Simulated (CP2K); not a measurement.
**GeH2F (SMILES [F][GeH2]): USOS-MP2/ccGRB-D (density fitting, core potential, minimax 0, ngrids 4, quadrature points 8)**

What is the vertical ionisation energy of GeH2F at USOS-MP2/ccGRB-D (density fitting, core potential, minimax 0, ngrids 4, quadrature points 8)? 

The calculation is run with CP2K 2026.2.

1 further run of the same task is left out (set aside as unsound or not needed).

### 1 The molecule

The species is GeH2F (4 atoms), meant as a doublet with charge 0. SMILES: `[F][GeH2]`. Geometry: relaxed at PBE0-D4/def2-TZVP.

Bond lengths: F1–Ge2 1.745 Å, Ge2–H3 1.549 Å, Ge2–H4 1.549 Å. Angles: F1–Ge2–H3 105.4°, F1–Ge2–H4 105.4°, H3–Ge2–H4 113.3°.

### 2 The energy at USOS-MP2/ccGRB-D (density fitting, core potential, minimax 0, ngrids 4, quadrature points 8)

File gas.inp:

```
&GLOBAL
    PROJECT gas
    RUN_TYPE ENERGY
    PRINT_LEVEL MEDIUM
&END GLOBAL

&FORCE_EVAL
    METHOD Quickstep
    &DFT
        BASIS_SET_FILE_NAME BASIS_ccGRB_UZH
        POTENTIAL_FILE_NAME POTENTIAL_UZH
        AUTO_BASIS RI_AUX MEDIUM
        SORT_BASIS EXP
        CHARGE 0
        MULTIPLICITY 2
        SPIN_POLARIZED T
        &QS
            METHOD GPW
            EPS_DEFAULT 1.0E-10
        &END QS
        &MGRID
            CUTOFF 400
            REL_CUTOFF 50
            NGRIDS 4
        &END MGRID
        &POISSON
            PERIODIC NONE
            POISSON_SOLVER MULTIPOLE
        &END POISSON
        &SCF
            SCF_GUESS ATOMIC
            EPS_SCF 5.0E-07
            MAX_SCF 50
            &OT ON
                MINIMIZER DIIS
                PRECONDITIONER FULL_ALL
            &END OT
            &OUTER_SCF
                EPS_SCF 5.0E-07
                MAX_SCF 8
            &END OUTER_SCF
        &END SCF
        &XC
            &XC_FUNCTIONAL NONE
            &END XC_FUNCTIONAL
            &HF
                FRACTION 1
                &SCREENING
                    EPS_SCHWARZ 1.0E-09
                    SCREEN_ON_INITIAL_P F
                &END SCREENING
                &INTERACTION_POTENTIAL
                    POTENTIAL_TYPE COULOMB
                &END INTERACTION_POTENTIAL
                &MEMORY
                    MAX_MEMORY 1050
                &END MEMORY
            &END HF
            &WF_CORRELATION
                &RI_SOS_MP2
                    QUADRATURE_POINTS 8
                &END RI_SOS_MP2
                SCALE_S 1.3
                MEMORY 900
                &INTEGRALS
                    ERI_METHOD OS
                &END INTEGRALS
                &LOW_SCALING
                &END LOW_SCALING
            &END WF_CORRELATION
        &END XC
        &PRINT
            &MOMENTS
                PERIODIC F
                REFERENCE COM
                MAX_MOMENT 1
            &END MOMENTS
            &MO_CUBES
                NLUMO 1
                NHOMO -1
                WRITE_CUBE F
            &END MO_CUBES
            &HIRSHFELD OFF
            &END HIRSHFELD
        &END PRINT
    &END DFT
    &SUBSYS
        &CELL
            ABC [angstrom] 8.8 8.9 9.3
            PERIODIC NONE
        &END CELL
        &COORD
            UNIT bohr
            F      0.2611602    -1.1062457     2.7249851
            Ge     0.5776893    -0.4217869    -0.4858486
            H     -2.0386365    -0.9973974    -1.6667384
            H      1.3046669     2.4112905    -0.6105705
        &END COORD
        &TOPOLOGY
            &CENTER_COORDINATES
            &END CENTER_COORDINATES
        &END TOPOLOGY
        &KIND F
            BASIS_SET ccGRB-D-q7
            POTENTIAL GTH-PBE0-q7
        &END KIND
        &KIND Ge
            BASIS_SET ccGRB-D-q4
            POTENTIAL GTH-PBE0-q4
        &END KIND
        &KIND H
            BASIS_SET ccGRB-D-q1
            POTENTIAL GTH-PBE0-q1
        &END KIND
    &END SUBSYS
&END FORCE_EVAL
```

The run is started by

```
$ OMP_NUM_THREADS=1 cp2k.psmp -i gas.inp -o gas.out
```

What it wrote:

```text
CP2K| version string:                                       CP2K version 2026.2
[...]
 GLOBAL| Method name                                                        CP2K
[...]
 GLOBAL| Run type                                                         ENERGY
[...]
 DFT| Spin unrestricted (spin-polarized) Kohn-Sham calculation               UKS
 DFT| Multiplicity                                                             2
[...]
 DFT| Charge                                                                   0
[...]
 QS| Method:                                                                 GPW
[...]
 QS| Density cutoff [a.u.]:                                                200.0
[...]
 QS| Relative density cutoff [a.u.]:                                        25.0
[...]
                             - Atoms:                                          4
[...]
                             - Spherical basis functions:                     36
[...]
 Number of electrons:                                                          7
[...]
     1 OT DIIS     0.15E+00    0.6     0.09915312       -27.4846463502 -2.75E+01
[...]
    25 OT DIIS     0.15E+00    0.4     0.00000047       -28.7835182450 -6.35E-11
  *** SCF run converged in    25 steps ***
[...]
  Overlap energy of the core charge distribution:               0.00000080896052
  Self energy of the core charge distribution:                -76.88191754014254
  Core Hamiltonian energy:                                     21.16077108577896
  Hartree energy:                                              32.99876441272782
  Exchange-correlation energy:                                  0.00000000000000
  Hartree-Fock Exchange energy:                                -6.06113701236390
  Total energy:                                               -28.78351824503913
[...]
                     Mulliken Population Analysis
 #  Atom  Element  Kind  Atomic population (alpha,beta) Net charge  Spin moment
       1     F        1         3.830137     3.807823    -0.637960     0.022314
       2     Ge       2         2.149133     1.279914     0.570954     0.869219
       3     H        3         0.510262     0.456113     0.033625     0.054149
       4     H        3         0.510469     0.456150     0.033381     0.054319
 # Total charge and spin        7.000000     6.000000     0.000000     1.000000
[...]
  Dipole moment [Debye]
    X=  0.1942561E+00 Y=  0.6147565E+00 Z= -0.2610539E+01  Total=      2.6889730
[...]
 HOMO - LUMO gap [eV] :   13.471279
[...]
 ENERGY| Total FORCE_EVAL ( QS ) energy [hartree]            -29.031776894124576
[...]
```

Wall time 14 s (1 thread of Arm Neoverse V1, shared host); peak memory 0.59 GiB.

### 3 The singlet cation, same level

File molecule.inp:

```
&GLOBAL
   PROJECT molecule
   RUN_TYPE ENERGY
   PRINT_LEVEL MEDIUM
&END

&FORCE_EVAL
   METHOD QUICKSTEP
   &DFT
      BASIS_SET_FILE_NAME BASIS_ccGRB_UZH
      POTENTIAL_FILE_NAME POTENTIAL_UZH
      AUTO_BASIS RI_AUX MEDIUM
      SORT_BASIS EXP
      CHARGE 1
      MULTIPLICITY 1
      &QS
         METHOD GPW
         EPS_DEFAULT 1.0E-10
      &END
      ! plane-wave cutoff in Ry
      &MGRID
         CUTOFF 400
         REL_CUTOFF 50
         NGRIDS 4
      &END
      ! no periodic images
      &POISSON
         PERIODIC NONE
         POISSON_SOLVER MULTIPOLE
      &END
      ! self-consistent field
      &SCF
         SCF_GUESS ATOMIC
         EPS_SCF 5.0E-07
         MAX_SCF 150
         ADDED_MOS 10
         &DIAGONALIZATION
            ALGORITHM STANDARD
         &END
         &MIXING
            METHOD DIRECT_P_MIXING
            ALPHA 0.4
         &END
      &END
      &XC
         &XC_FUNCTIONAL NONE
         &END
         ! exact exchange
         &HF
            FRACTION 1
            &SCREENING
               EPS_SCHWARZ 1.0E-09
               SCREEN_ON_INITIAL_P F
            &END
            &INTERACTION_POTENTIAL
               POTENTIAL_TYPE COULOMB
            &END
            &MEMORY
               MAX_MEMORY 1050
            &END
         &END
         &WF_CORRELATION
            &RI_SOS_MP2
               QUADRATURE_POINTS 8
            &END
            SCALE_S 1.3
            MEMORY 900
            &INTEGRALS
               ERI_METHOD OS
            &END
            &LOW_SCALING
            &END
         &END
      &END
      &PRINT
         &MOMENTS
            PERIODIC F
            REFERENCE COM
            MAX_MOMENT 1
         &END
         &MO ON
            ENERGIES T
            OCCUPATION_NUMBERS T
            NDIGITS 6
            &EACH
               QS_SCF 0
            &END
            ADD_LAST NUMERIC
         &END
         &HIRSHFELD OFF
         &END
      &END
   &END
   &SUBSYS
      &CELL
         ABC [angstrom] 8.8 8.9 9.3
         PERIODIC NONE
      &END
      &COORD
         UNIT bohr
         F      0.2611602    -1.1062457     2.7249851
         Ge     0.5776893    -0.4217869    -0.4858486
         H     -2.0386365    -0.9973974    -1.6667384
         H      1.3046669     2.4112905    -0.6105705
      &END
      &TOPOLOGY
         &CENTER_COORDINATES
         &END
      &END
      &KIND F
         BASIS_SET ccGRB-D-q7
         POTENTIAL GTH-PBE0-q7
      &END
      &KIND Ge
         BASIS_SET ccGRB-D-q4
         POTENTIAL GTH-PBE0-q4
      &END
      &KIND H
         BASIS_SET ccGRB-D-q1
         POTENTIAL GTH-PBE0-q1
      &END
   &END
&END
```

The run is started by

```
$ OMP_NUM_THREADS=1 cp2k.psmp -i molecule.inp > molecule.out 2>&1
```

What it wrote:

```text
CP2K| version string:                                       CP2K version 2026.2
[...]
 GLOBAL| Method name                                                        CP2K
[...]
 GLOBAL| Run type                                                         ENERGY
[...]
 DFT| Spin restricted Kohn-Sham (RKS) calculation                            RKS
 DFT| Multiplicity                                                             1
[...]
 DFT| Charge                                                                   1
[...]
 QS| Method:                                                                 GPW
[...]
 QS| Density cutoff [a.u.]:                                                200.0
[...]
 QS| Relative density cutoff [a.u.]:                                        25.0
[...]
                             - Atoms:                                          4
[...]
                             - Spherical basis functions:                     36
[...]
 Number of electrons:                                                         12
[...]
     1 P_Mix/Diag. 0.40E+00    0.5     0.60618824       -27.4035909853 -2.74E+01
[...]
    16 DIIS/Diag.  0.13E-06    0.2     0.00000015       -28.4431660290  5.76E-13
  *** SCF run converged in    16 steps ***
[...]
  Overlap energy of the core charge distribution:               0.00000080896052
  Self energy of the core charge distribution:                -76.88191754014254
  Core Hamiltonian energy:                                     20.70818509331081
  Hartree energy:                                              33.47583777509521
  Exchange-correlation energy:                                  0.00000000000000
  Hartree-Fock Exchange energy:                                -5.74527216623273
  Total energy:                                               -28.44316602900873
[...]
                     Mulliken Population Analysis
 #  Atom  Element  Kind  Atomic population                           Net charge
       1     F        1          7.522998                             -0.522998
       2     Ge       2          2.884653                              1.115347
       3     H        3          0.796284                              0.203716
       4     H        3          0.796065                              0.203935
 # Total charge                             12.000000                  1.000000
[...]
  Dipole moment [Debye]
    X=  0.8768372E+00 Y=  0.5796121E+00 Z= -0.4636187E+01  Total=      4.7538431
[...]
 ENERGY| Total FORCE_EVAL ( QS ) energy [hartree]            -28.698318399450137
[...]
```

Run time: 5.7 s. Hardware: 1 thread of Arm Neoverse V1, shared host; peak memory 0.56 GiB.

### 4 Results

At USOS-MP2/ccGRB-D (density fitting, core potential, minimax 0, ngrids 4, quadrature points 8):

```
                                                                 quantity         value
                                              doublet GeH2F: total energy  -29.03178 Eh
   doublet GeH2F: dipole moment (of the density that the program reports)        2.69 D
doublet GeH2F: HOMO energy (Hartree–Fock orbitals) (highest over α and β)      -9.86 eV
 doublet GeH2F: LUMO energy (Hartree–Fock orbitals) (lowest over α and β)       0.63 eV
                                        doublet GeH2F: correlation energy    -248.3 mEh
                         doublet GeH2F: ⟨S²⟩ of the reference determinant         0.753
                                             singlet cation: total energy  -28.69832 Eh
                      singlet cation: HOMO energy (Hartree–Fock orbitals)     -20.53 eV
                      singlet cation: LUMO energy (Hartree–Fock orbitals)      -8.64 eV
                    singlet cation: HOMO–LUMO gap (Hartree–Fock orbitals)      11.88 eV
                                       singlet cation: correlation energy    -255.2 mEh
                       vertical ionisation energy (to the singlet cation)      9.074 eV
```

**Reading.** Removing an electron at fixed nuclei costs 9.07 eV (209 kcal/mol). 
